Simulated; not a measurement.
# Sn2GeP4: from a guess to a relaxed structure, part 2 of 3

Where does this trial cell of Sn2GeP4 go when cell and atoms are let free?

DFT PBE, scalar-relativistic, plane waves, PAW. The steps go on from the part before.

**4. Final relaxation**

The end of the coarse run is made exact in the group found at a tolerance of 0.06 Å and reduced to its primitive cell.

input.yaml

```yaml
crystal:
  lattice:
    - [4.9548905937, 0.0, 0.0]
    - [-2.4774452969, 4.2910611272, 0.0]
    - [0.0, 0.0, 9.1257940446]
  atoms:
    - { symbol: Sn, position: [0.0, 0.0, 0.2802006283] }
    - { symbol: Sn, position: [0.0, 0.0, 0.7197993717] }
    - { symbol: Ge, position: [0.0, 0.0, 0.0] }
    - { symbol: P, position: [0.3333333333, 0.6666666667, 0.8776205874] }
    - { symbol: P, position: [0.6666666667, 0.3333333333, 0.8776205874] }
    - { symbol: P, position: [0.6666666667, 0.3333333333, 0.1223794126] }
    - { symbol: P, position: [0.3333333333, 0.6666666667, 0.1223794126] }
basis:
  ecutwfc: 420
kpoints:
  mp_grid: { grid: [12, 12, 4] }
hamiltonian:
  xc: pbe
scf:
  occupations: { method: gaussian, width: 0.1 }
output:
  forces: true
  stress: true
  eigenvalues: true
  write_density: true
  write_potential: true
  elf: true
  volumetric_format: npy
relax:
  adjacent_minimum: "off"
  f_tol: 0.01
  max_steps: 80
  cell: { stress_tol: 0.05 }
```

The run is started by

```
dft run input.yaml --threads 1 --pin off --max-ram 2560MiB --backend cpu --events-out ev --progress --plain --runs-dir out
```

Standard output:

```text
Warning: RAYON_NUM_THREADS=1 ignored (pool sized by the plan → 1); use --threads N
Engine: dft, x86_64-unknown-linux-gnu
Pseudopotentials: kind: paw
Pseudopotential: Sn, paw, valence charge 14, recommended cutoff 420 eV (normal), Sn.paw
Pseudopotential: Ge, paw, valence charge 14, recommended cutoff 420 eV (normal), Ge.paw
Pseudopotential: P, paw, valence charge 5, recommended cutoff 420 eV (normal), P.paw
Functional definition: PBE
  parameter kappa = 0.804
  parameter beta = 0.06672455060314922
  exchange = pbe_x(kappa = kappa, mu = beta*pi^2/3)
  correlation = pbe_c(beta = beta)
Crystal: 7 atoms, lattice volume = 194.030 Å³
Basis set: ecut = 420 eV, 3829 PW (Γ), exchange–correlation on 72×72×128 points (8 copies of the dense FFT grid, shifted against one another)
Bands: 38, of which v1, the nominal top of the filled ones, is band 31 counted from 1 (30 counted from 0)
Symmetry: 24 space group operations
Space group: P6/mmm (ITA 191), of the structure as read, at distance tolerance 5.8e-5 Å
k-points: 57 of 576
Non-local potential: Sn, projectors of the file, l = 0: 2, l = 1: 2, l = 2: 2, l = 3: 2
Non-local potential: Ge, projectors of the file, l = 0: 2, l = 1: 2, l = 2: 3, l = 3: 1
Non-local potential: P, projectors of the file, l = 0: 2, l = 1: 2, l = 2: 2
PAW form: soft (Blöchl's): semilocal exchange-correlation on the pseudo side does not see the compensation charge
PAW one-centre angular grid: Sn, 590 points (default); XC on 64 Gauss nodes
PAW one-centre angular grid: Ge, 590 points (default); XC on 64 Gauss nodes
PAW one-centre angular grid: P, 110 points (default); XC on 64 Gauss nodes
Initial density: superposition of atomic densities (neutral atoms: chi_scale 0, normalization atom), corrected by the library's trained network
Initial wavefunctions: pseudopotential atomic-orbital guess
Functional: x = pbe(κ = 0.804, μ = 0.2195149727645171), c = pbe(β = 0.06672455060314922)
SCF iter   1: F=—  HF=-19362.359681 eV  |F-HF|=—  |Δ(HF+E_count)|=         —  Δρ=3.69e-3  dr2=1.24e-1  ethr=1.77e-3  ⟨swp⟩=7.4  Hψ=9539  notcnv=0  defer=1
preconditioner: auto → LDOS  [metal: Δε(μ)=0.047 eV  Ē_g=7.190 eV  σ=0.100 eV  W_gap=0.25  n_scr=36 (ndim 8)  ℏωp=15.1 eV  f_vac=0.159  D(μ)=2.41/eV (n_scr^D=10)  β→1.0]
SCF iter   2: F=—  HF=-19362.343025 eV  |F-HF|=—  |Δ(HF+E_count)|=   1.67e-2  Δρ=1.88e-3  dr2=2.51e-2  ethr=2.00e-4  ⟨swp⟩=3.5  Hψ=4511  notcnv=0  defer=45
SCF iter   3: F=—  HF=-19362.340044 eV  |F-HF|=—  |Δ(HF+E_count)|=   2.98e-3  Δρ=8.81e-4  dr2=6.46e-3  ethr=4.06e-5  ⟨swp⟩=2.1  Hψ=3826  notcnv=0  defer=45
SCF iter   4: F=—  HF=-19362.338825 eV  |F-HF|=—  |Δ(HF+E_count)|=   1.22e-3  Δρ=2.14e-4  dr2=3.05e-4  ethr=1.04e-5  ⟨swp⟩=2.5  Hψ=3419  notcnv=0  defer=45
SCF iter   5: F=—  HF=-19362.338778 eV  |F-HF|=—  |Δ(HF+E_count)|=   4.64e-5  Δρ=6.21e-5  dr2=3.46e-5  ethr=4.91e-7  ⟨swp⟩=2.0  Hψ=3586  notcnv=0  defer=45
SCF iter   6: F=—  HF=-19362.338778 eV  |F-HF|=—  |Δ(HF+E_count)|=   2.75e-7  Δρ=1.80e-5  dr2=1.80e-6  ethr=5.58e-8  ⟨swp⟩=2.0  Hψ=3963  notcnv=0  defer=42
SCF iter   7: F=—  HF=-19362.338778 eV  |F-HF|=—  |Δ(HF+E_count)|=   2.37e-7  Δρ=7.65e-6  dr2=1.96e-7  ethr=2.91e-9  ⟨swp⟩=2.0  Hψ=3931  notcnv=0  defer=42
SCF iter   8: F=-19362.338778 eV  HF=-19362.338778 eV  |F-HF|=1.52e-8  |Δ(HF+E_count)|=   1.04e-7  Δρ=2.01e-6  dr2=1.01e-8  ethr=1.61e-10  ⟨swp⟩=16.9  Hψ=18227  notcnv=0
SCF 1 converged in 8 iterations: F = -19362.338778 eV  dr2 = 1.01e-8
relax step   1: F+E_penalty+E_count = -19362.33877830 eV  Δ(F+E_penalty+E_count) = +0.000e0 eV  max|allowed force component| = 4.163e-1 eV/Å  Δτ_max = 0.0000 Å  P = -0.081 GPa  Ω = 194.030 Å³  (8 SCF iters, dr2 threshold 1.00e-7 eV, accepted)
Crystal: 7 atoms, lattice volume = 194.452 Å³
Basis set: ecut = 420 eV, 3817 PW (Γ), exchange–correlation on 72×72×128 points (8 copies of the dense FFT grid, shifted against one another)
Initial density: handed on by an earlier stage of this run
Initial wavefunctions: those handed on with the density
iter 1 solved again at ethr=8.59e-6 eV; its pass at ethr=3.10e-3 eV (dr2=5.32e-3 eV) is discarded
SCF iter   1: F=—  HF=-19362.367694 eV  |F-HF|=—  |Δ(HF+E_count)|=         —  Δρ=1.64e-3  dr2=5.59e-3  ethr=8.59e-6  ⟨swp⟩=2.4  Hψ=12938  notcnv=0
preconditioner: auto → LDOS  [metal: Δε(μ)=0.054 eV  Ē_g=7.105 eV  σ=0.100 eV  W_gap=0.29  n_scr=36 (ndim 8)  ℏωp=15.1 eV  f_vac=0.155  D(μ)=2.58/eV (n_scr^D=10)  β→1.0]
SCF iter   2: F=—  HF=-19362.366954 eV  |F-HF|=—  |Δ(HF+E_count)|=   7.40e-4  Δρ=6.78e-4  dr2=1.91e-3  ethr=8.59e-6  ⟨swp⟩=2.0  Hψ=3875  notcnv=0
SCF iter   3: F=—  HF=-19362.366375 eV  |F-HF|=—  |Δ(HF+E_count)|=   5.79e-4  Δρ=1.98e-4  dr2=1.69e-4  ethr=3.09e-6  ⟨swp⟩=2.1  Hψ=4010  notcnv=0
SCF iter   4: F=—  HF=-19362.366329 eV  |F-HF|=—  |Δ(HF+E_count)|=   4.57e-5  Δρ=6.06e-5  dr2=9.79e-6  ethr=2.72e-7  ⟨swp⟩=2.7  Hψ=4017  notcnv=0
SCF iter   5: F=-19362.366328 eV  HF=-19362.366327 eV  |F-HF|=4.29e-7  |Δ(HF+E_count)|=   1.59e-6  Δρ=1.62e-5  dr2=6.10e-7  ethr=1.13e-9  ⟨swp⟩=13.1  Hψ=19281  notcnv=0
SCF 2 converged in 5 iterations: F = -19362.366328 eV  dr2 = 6.10e-7
relax step   2: F+E_penalty+E_count = -19362.36632779 eV  Δ(F+E_penalty+E_count) = -2.755e-2 eV  max|allowed force component| = 2.273e-1 eV/Å  Δτ_max = 0.0565 Å  P = -0.665 GPa  Ω = 194.452 Å³  energy of the carried Pulay correction = -6.058e-5 eV  (5 SCF iters, dr2 threshold 7.00e-7 eV, accepted)
Crystal: 7 atoms, lattice volume = 189.636 Å³
Basis set: ecut = 420 eV, 3731 PW (Γ), exchange–correlation on 72×72×128 points (8 copies of the dense FFT grid, shifted against one another)
iter 1 solved again at ethr=1.05e-5 eV; its pass at ethr=3.10e-3 eV (dr2=6.49e-3 eV) is discarded
SCF iter   1: F=—  HF=-19362.384224 eV  |F-HF|=—  |Δ(HF+E_count)|=         —  Δρ=1.85e-3  dr2=6.95e-3  ethr=1.05e-5  ⟨swp⟩=2.2  Hψ=13155  notcnv=0
preconditioner: auto → LDOS  [metal: Δε(μ)=0.040 eV  Ē_g=7.153 eV  σ=0.100 eV  W_gap=0.22  n_scr=36 (ndim 8)  ℏωp=15.3 eV  f_vac=0.139  D(μ)=3.14/eV (n_scr^D=22)  β→1.0]
SCF iter   2: F=—  HF=-19362.382875 eV  |F-HF|=—  |Δ(HF+E_count)|=   1.35e-3  Δρ=7.38e-4  dr2=2.50e-3  ethr=1.05e-5  ⟨swp⟩=2.0  Hψ=3672  notcnv=0
SCF iter   3: F=—  HF=-19362.382375 eV  |F-HF|=—  |Δ(HF+E_count)|=   5.01e-4  Δρ=2.28e-4  dr2=1.50e-4  ethr=4.04e-6  ⟨swp⟩=2.0  Hψ=3695  notcnv=0
SCF iter   4: F=—  HF=-19362.382363 eV  |F-HF|=—  |Δ(HF+E_count)|=   1.16e-5  Δρ=6.99e-5  dr2=1.23e-5  ethr=2.42e-7  ⟨swp⟩=2.4  Hψ=3998  notcnv=0
SCF iter   5: F=—  HF=-19362.382365 eV  |F-HF|=—  |Δ(HF+E_count)|=   1.59e-6  Δρ=2.75e-5  dr2=1.83e-6  ethr=1.99e-8  ⟨swp⟩=2.0  Hψ=4007  notcnv=0
SCF iter   6: F=-19362.382365 eV  HF=-19362.382365 eV  |F-HF|=2.47e-7  |Δ(HF+E_count)|=   6.26e-7  Δρ=9.98e-6  dr2=4.02e-7  ethr=1.13e-9  ⟨swp⟩=15.5  Hψ=21185  notcnv=0
SCF 3 converged in 6 iterations: F = -19362.382365 eV  dr2 = 4.02e-7
relax step   3: F+E_penalty+E_count = -19362.38236495 eV  Δ(F+E_penalty+E_count) = -1.604e-2 eV  max|allowed force component| = 5.428e-2 eV/Å  Δτ_max = 0.0589 Å  P = -0.112 GPa  Ω = 189.636 Å³  energy of the carried Pulay correction = +6.386e-4 eV  (6 SCF iters, dr2 threshold 7.00e-7 eV, accepted)
[... 11 lines left out ...]
relax step   4: F+E_penalty+E_count = -19362.38502065 eV  Δ(F+E_penalty+E_count) = -2.656e-3 eV  max|allowed force component| = 7.398e-2 eV/Å  Δτ_max = 0.0392 Å  P = +0.041 GPa  Ω = 186.566 Å³  energy of the carried Pulay correction = +1.094e-3 eV  (6 SCF iters, dr2 threshold 1.84e-7 eV, accepted)
[... 10 lines left out ...]
relax step   5: F+E_penalty+E_count = -19362.38625163 eV  Δ(F+E_penalty+E_count) = -1.231e-3 eV  max|allowed force component| = 7.769e-3 eV/Å  Δτ_max = 0.0061 Å  P = +0.045 GPa  Ω = 185.574 Å³  energy of the carried Pulay correction = +1.242e-3 eV  (5 SCF iters, dr2 threshold 4.51e-7 eV, accepted)
[... 10 lines left out ...]
relax step   6: F+E_penalty+E_count = -19362.38625829 eV  Δ(F+E_penalty+E_count) = -6.668e-6 eV  max|allowed force component| = 1.027e-3 eV/Å  Δτ_max = 0.0018 Å  P = -0.005 GPa  Ω = 185.893 Å³  energy of the carried Pulay correction = +1.194e-3 eV  (5 SCF iters, dr2 threshold 8.60e-9 eV, accepted)
Basis set: ecut = 420 eV, 3647 PW (Γ), exchange–correlation on 72×72×120 points (8 copies of the dense FFT grid, shifted against one another)
Initial wavefunctions: pseudopotential atomic-orbital guess (no wavefunctions were taken with the density)
iter 1 solved again at ethr=3.61e-7 eV; its pass at ethr=3.10e-3 eV (dr2=2.24e-4 eV) is discarded
SCF iter   1: F=—  HF=-19362.385312 eV  |F-HF|=—  |Δ(HF+E_count)|=         —  Δρ=4.02e-5  dr2=4.30e-7  ethr=3.61e-7  ⟨swp⟩=4.3  Hψ=15819  notcnv=0
SCF iter   2: F=—  HF=-19362.385302 eV  |F-HF|=—  |Δ(HF+E_count)|=   9.81e-6  Δρ=9.27e-6  dr2=8.84e-8  ethr=6.94e-10  ⟨swp⟩=3.1  Hψ=4994  notcnv=0
SCF iter   3: F=—  HF=-19362.385302 eV  |F-HF|=—  |Δ(HF+E_count)|=   8.63e-8  Δρ=4.35e-6  dr2=2.97e-8  ethr=1.43e-10  ⟨swp⟩=2.1  Hψ=3952  notcnv=0
SCF iter   4: F=—  HF=-19362.385302 eV  |F-HF|=—  |Δ(HF+E_count)|=   2.82e-8  Δρ=1.31e-6  dr2=1.98e-9  ethr=4.79e-11  ⟨swp⟩=2.0  Hψ=3969  notcnv=0
SCF iter   5: F=—  HF=-19362.385302 eV  |F-HF|=—  |Δ(HF+E_count)|=   2.41e-9  Δρ=2.28e-7  dr2=9.45e-11  ethr=3.20e-12  ⟨swp⟩=2.0  Hψ=4000  notcnv=0
SCF iter   6: F=-19362.385302 eV  HF=-19362.385302 eV  |F-HF|=0.00e0  |Δ(HF+E_count)|=  2.55e-11  Δρ=5.07e-8  dr2=8.73e-12  ethr=1.00e-12  ⟨swp⟩=9.8  Hψ=12542  notcnv=0
SCF 7 converged in 6 iterations: F = -19362.385302 eV  dr2 = 8.73e-12
relax step   7: F+E_penalty+E_count = -19362.38530202 eV  Δ(F+E_penalty+E_count) = +9.563e-4 eV  max|allowed force component| = 7.001e-4 eV/Å  Δτ_max = 0.0000 Å  P = -0.010 GPa  Ω = 185.893 Å³  stress off target by 1.40e-2 GPa  SCF on the basis re-selected at this cell (its energy is not comparable with the rows above)  (6 SCF iters)
basis re-selected at this cell: Δ(F+E_penalty+E_count) = +9.563e-4 eV, ΔP = -0.005 GPa vs the last step (what re-selecting the basis moved, of the pressure what is left beyond the Pulay correction that the steps carried, after the strain that the cell walked since its last selection, with what the two solves' SCF thresholds leave and, on support functions, any second-order correction that the steps lacked; it is no measure of the basis error at this ecutwfc). The dense FFT grid was sized anew with the basis: this SCF ran on 36×36×60 points, the steps before it on 36×36×64, so part of this shift can come from that change (see relax.cell in the input reference). This SCF's stress stands 1.40e-2 GPa from its target on what of the cell is left free (relax.cell.stress_tol is 5.00e-2 GPa) and its largest allowed force component is 7.00e-4 eV/Å (relax.f_tol is 1.00e-2 eV/Å): within both
SCF converged after 6 iterations
Free energy (F): -19362.385302 eV
Harris-Foulkes:  -19362.385302 eV  (|F-HF|=0.00e0)
Internal energy: -19362.370202 eV  (E = F + TS)
E sigma→0 (E₀):  -19362.377752 eV
Entropy (-TS):   -0.015100 eV (-2.157 meV/atom)
Fermi energy:    6.852626 eV
--- Per-component energies (eV) ---
  E_band       = -448.415090
  E_kinetic    = 753.564395
  E_local      = -6547.272280  (includes V_loc(G=0)·N_el)
  E_nonlocal   = 484.763677
  E_hartree    = 3196.111774
  E_xc         = -1082.869910
  E_vxc        = -494.099114  (∫ρ·V_xc dr)
  E_paw        = -12560.414553  (= ΣΔE_a)
  E_vpaw       = -1037.595518  (= ΣTr[D̂ρ^β])
  E_aug_tail   = 0.000316  (compensation charges beyond the density's cutoff)
  E_ewald      = -3606.253621
  E_smearing   = -0.015100  (= −TS)
  E_closure    = 0.000000  (closes the sum)
  Σ components = -19362.385302   (vs F -19362.385302, Δ=0.00e0)
--- Forces (eV/Å), atoms counted from 1 ---
  atom   1  Sn     0.00000000     0.00000000    -0.00070010
  atom   2  Sn    -0.00000000    -0.00000000     0.00070010
  atom   3  Ge    -0.00000000    -0.00000000     0.00000000
  atom   4  P     -0.00000000    -0.00000000    -0.00009331
  atom   5  P      0.00000000     0.00000000    -0.00009331
  atom   6  P      0.00000000     0.00000000     0.00009331
  atom   7  P      0.00000000    -0.00000000     0.00009331
  max |Σ_I F_I| component: 3.70e-17 eV/Å
--- Stress (GPa, compression-positive) ---
       -0.007433       0.000000      -0.000000
        0.000000      -0.007433       0.000000
       -0.000000       0.000000      -0.013958
  P = ⅓ Tr σ = -0.0096 GPa (-0.096 kbar)
--- Band table (eV; the first three rows and the last of 57) ---
  k-point 0: bands = ["-18.2181", "-18.2181", "-18.1548", "-18.1359", "-18.1359", "-15.1998", "-15.1998", "-15.1985", "-15.1985", "-15.1972", "-15.1711", "-15.1711", "-15.1667", "-15.1539", "-15.1539", "-7.5263", "-4.1573", "-3.6205", "-1.5471", "-0.0816", "0.5260", "1.0883", "1.9778", "1.9778", "2.8712", "2.8712", "3.2179", "4.6482", "4.6482", "4.9107", "5.3496", "5.7007", "5.7007", "7.9977", "7.9991", "7.9991", "9.8943", "11.2360"]
  k-point 1: bands = ["-18.2181", "-18.2181", "-18.1547", "-18.1359", "-18.1359", "-15.2057", "-15.1998", "-15.1998", "-15.1985", "-15.1985", "-15.1695", "-15.1695", "-15.1584", "-15.1555", "-15.1555", "-7.5248", "-4.1845", "-3.6204", "-1.4519", "0.0047", "0.5249", "0.8075", "1.9782", "1.9782", "2.8811", "2.8811", "3.5273", "4.6453", "4.6453", "4.9173", "4.9334", "5.6080", "5.6080", "8.2908", "8.2908", "8.4457", "9.7516", "10.7475"]
  k-point 2: bands = ["-18.2181", "-18.2181", "-18.1546", "-18.1359", "-18.1359", "-15.2118", "-15.1998", "-15.1998", "-15.1985", "-15.1985", "-15.1674", "-15.1674", "-15.1576", "-15.1576", "-15.1523", "-7.5232", "-4.2106", "-3.6204", "-1.3535", "0.2729", "0.3625", "0.5238", "1.9787", "1.9787", "2.8913", "2.8913", "4.0401", "4.3562", "4.6425", "4.6425", "4.9239", "5.5249", "5.5249", "8.5576", "8.6662", "8.6662", "10.2370", "10.2370"]
  k-point 56: bands = ["-18.2179", "-18.2179", "-18.1541", "-18.1362", "-18.1362", "-15.2105", "-15.1986", "-15.1986", "-15.1974", "-15.1974", "-15.1685", "-15.1685", "-15.1587", "-15.1587", "-15.1508", "-5.7300", "-5.7300", "-3.6670", "-2.0566", "-2.0566", "-1.4518", "1.6298", "2.5185", "2.5185", "3.0903", "3.4184", "3.7186", "3.7186", "5.8830", "5.8830", "6.3455", "7.4674", "7.4674", "8.1736", "8.9192", "8.9192", "10.1053", "10.1053"]
--- Relaxed structure (6 steps of the walk, 6 accepted, 1 SCFs on fresh bases) ---
  F+E_penalty+E_count = -19362.38530202 eV   max|allowed force component| = 7.001e-4 eV/Å   (the final SCF, on the basis selected at the relaxed cell)
  cell:  # Å, volume = 185.8935 Å³
    - [4.965107673575976, 2.8927086627672984e-11, 4.016890858285043e-18]
    - [-2.482553836813039, 4.299909377827386, -2.0084454291627865e-18]
    - [7.398209502062263e-18, 4.250265304519366e-33, 8.707153598850853]
  atoms:
    - { symbol: Sn, position: [-5.937066179315419e-19, 3.9940115632582365e-30, 0.297621758111322] }
    - { symbol: Sn, position: [5.937066179315421e-19, -3.9941430044855096e-30, 0.7023782418886779] }
    - { symbol: Ge, position: [-3.655885754433225e-34, -4.098187858453844e-34, 8.48616700551318e-22] }
    - { symbol: P, position: [0.3333333333333333, 0.6666666666666666, 0.8747240320725386] }
    - { symbol: P, position: [0.6666666666666667, 0.3333333333333333, 0.8747240320725386] }
    - { symbol: P, position: [0.6666666666666667, 0.3333333333333333, 0.12527596792746162] }
    - { symbol: P, position: [0.3333333333333333, 0.6666666666666666, 0.12527596792746162] }
```

Run time: 6.5 min. Hardware: 1 thread of AMD EPYC (Zen 3), shared host; peak memory 0.67 GiB.

Step by step:

```
step  energy from step 1 (eV/cell)  largest force component (eV/Å)  pressure (GPa)  volume (Å³)
   1                        0.0000                          0.4163           -0.08       194.03
   2                       -0.0275                          0.2273           -0.66       194.45
   3                       -0.0436                          0.0543           -0.11       189.64
   4                       -0.0462                          0.0740            0.04       186.57
   5                       -0.0475                          0.0078            0.04       185.57
   6                       -0.0475                          0.0010            0.00       185.89
   7                       -0.0465                          0.0007           -0.01       185.89
```

Step 1 is the start. Step 7 repeats the geometry before it on a plane-wave basis chosen anew for that cell, so its energy need not be comparable with the rows above.

|  | before | after | change |
| --- | --- | --- | --- |
| a (Å) | 4.955 | 4.965 | +0.2 % |
| b (Å) | 4.955 | 4.965 | +0.2 % |
| c (Å) | 9.126 | 8.707 | -4.6 % |
| volume (Å³/atom) | 27.72 | 26.56 | -4.2 % |
| shortest distance (Å) | 2.234 | 2.182 | -2.3 % |
| space group (0.01 Å) | P6/mmm | P6/mmm | same |

The run keeps the 24 symmetry operations of the start, so it could not have lowered the symmetry.

Density in a lattice plane of the grid's cell (edges 4.97 and 8.71 Å, at 0.000 of the third edge), which holds Sn and Ge.

Ten even steps from '0' (0.01 e/Å³) to '9' (56.34 e/Å³):
```
10000000000000
00000000000000
00000000000000
00000000000000
10000000000000
21000000000001
10000000000000
00000000000000
00000000000000
00000000000000
00000000000000
00000000000000
10000000000000
21000000000001
10000000000000
00000000000000
00000000000000
00000000000000
10000000000000
92000000000002
```
Columns run along the first of these edges and rows up along the second, over one cell in 14 and 20 even steps from the bottom left corner. Atoms in the plane (fractional): Sn at (1.00, 0.30), Sn at (0.00, 0.70), Ge at (1.00, 0.00).

ELF in the same plane.

Ten even steps from ' ' (0.00) to '@' (0.54):
```
..==##**--::------::--**##==
@@@@%%++--==++**++==--++%%@@
@@@@##==--==******==--==##@@
++++++==----======----==++++
  ::++++==::::::::::==++++::
    ==****::......::****==  
..::**##%%--..  ..--%%##**::
####%%@@%%--      --%%@@%%##
%%%%%%**==..      ..==**%%%%
====--::..          ..::--==
%%%%%%**==..      ..==**%%%%
####%%@@%%--      --%%@@%%##
..::**##%%--..  ..--%%##**::
    ==****::......::****==  
  ::++++==::::::::::==++++::
++++++==----======----==++++
@@@@##==--==******==--==##@@
@@@@%%++--==++**++==--++%%@@
..==##**--::------::--**##==
++  ++++--..........--++++  
```
Columns run along the first of these edges and rows up along the second, over one cell in 14 and 20 even steps from the bottom left corner. Atoms in the plane (fractional): Sn at (1.00, 0.30), Sn at (0.00, 0.70), Ge at (1.00, 0.00).

Both are smooth fields of the valence electrons: close to the nuclei they are not physical.

Maxima of ELF outside the ion cores: 0.88 in the shell around P, 0.8 Å from P; 0.85 on the P–P line, 1.1 Å from P; 0.63 on the Ge–Sn line, 1.2 Å from Ge.

(Part 2 of 3 ends here.)
